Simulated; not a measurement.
# LaF3 (I4/mmm): zero-pressure volume and bulk modulus with rPW86-PBE + rVV10

One table from this session's results is given with a row withheld; the runs are named, their logs left out.

A COD entry behind a cell of this session may itself be a prediction, so a difference from it is no test against experiment.

Method: DFT rPW86-PBE + rVV10, scalar-relativistic, plane waves, PAW.

1 further run of the same task is left out (it didn't finish).

### Starting point

It takes space group I4/mmm (No. 139, tetragonal). Conventional cell: a = 3.774 Å, b = 3.774 Å, c = 6.557 Å, α = 90.00°, β = 90.00°, γ = 90.00°. La (site symmetry 4/mmm) has 12 F at 2.50 to 2.67 Å as nearest neighbours. Around F (site symmetry -4m2) lie 4 La at 2.50 Å and 4 F at 2.50 Å. F (site symmetry 4/mmm) has 8 F at 2.50 Å and 4 La at 2.67 Å as nearest neighbours.

As a file:

```cif
data_structure
_symmetry_space_group_name_H-M 'I4/mmm'
_symmetry_Int_Tables_number 139
_cell_length_a 3.7745
_cell_length_b 3.7745
_cell_length_c 6.5570
_cell_angle_alpha 90.000
_cell_angle_beta 90.000
_cell_angle_gamma 90.000
_cell_volume 93.41
loop_
_atom_site_label
_atom_site_type_symbol
_atom_site_symmetry_multiplicity
_atom_site_Wyckoff_symbol
_atom_site_fract_x
_atom_site_fract_y
_atom_site_fract_z
_atom_site_occupancy
La1 La 2 a 0.00000 0.00000 0.00000 1
F1 F 4 d 0.50000 0.00000 0.25000 1
F2 F 2 b 0.50000 0.50000 0.00000 1
```

An earlier run on this cell at PBE gave 11.26 GPa at 11.677 Å³/atom (8×8×8 mesh), mesh gap 5.35 eV. The cell is compressed at this level.

Set-up of the first run:

input.yaml reads:

```yaml
crystal:
  lattice:
    - [-1.8872317953, 1.8872317953, 3.2784861413]
    - [1.8872317953, -1.8872317953, 3.2784861413]
    - [1.8872317953, 1.8872317953, -3.2784861413]
  atoms:
    - { symbol: La, position: [0.0, 0.0, 0.0] }
    - { symbol: F, position: [0.25, 0.75, 0.5] }
    - { symbol: F, position: [0.75, 0.25, 0.5] }
    - { symbol: F, position: [0.5, 0.5, 0.0] }
basis:
  ecutwfc: 420
  ecutrho_ratio: 4
kpoints:
  mp_grid: { grid: [8, 8, 8] }
hamiltonian:
  xc: { exchange: rpw86, correlation: pbe }
  dispersion: rvv10
scf:
  occupations: { method: gaussian, width: 0.05 }
output:
  forces: true
  stress: true
  eigenvalues: true
relax:
  f_tol: 0.02
  max_steps: 40
  cell: { stress_tol: 0.2, fix: [volume] }
```

Launch:

```
$ dft run input.yaml --threads 4 --pin off --max-ram 6144MiB --backend cpu --events-out ev --progress --plain --runs-dir out
```

Among the steps run: At the given cell; Stepping to 12.594 Å³/atom; Stepping to 12.575 Å³/atom; Volume × 0.98 of the new zero; Volume × 1.02 of the new zero; Volume × 0.96 of the new zero; Volume × 1.04 of the new zero.

One table of the session follows, with a row left open; its other results are not shown here.

It belongs to the step «Energy and pressure against volume». 

```
volume (Å³/atom)  energy (meV/atom)  pressure (GPa)
          12.072               9.19            6.04
          12.323               2.23            2.87
          12.575               0.00            0.03
          12.826                  ?               ?
          13.078               7.70           -4.79
```

Estimate the missing values for volume (Å³/atom) = 12.826.

Worked estimate for «energy (meV/atom)». A straight line through the neighbours (12.575, 0.00) and (13.078, 7.70) gives 0.00 + (7.70 − 0.00) × (12.826 − 12.575) / (13.078 − 12.575) = 3.84; a parabola fitted to 3 rows on both sides gives 1.82.

The run gave: energy (meV/atom): 1.99; pressure (GPa): -2.52. In «energy (meV/atom)» the line misses by +1.85 and the parabola by -0.17.

Time and hardware: 8 of the runs behind this (inputs of 4 atoms) took 2.6 to 6.2 s of wall time each (median 2.9 s), on 4 threads of Arm Neoverse V1. For example: PBE fixed-volume relaxation, 3.1 s. The hosts were shared with other jobs. The program was a development build.
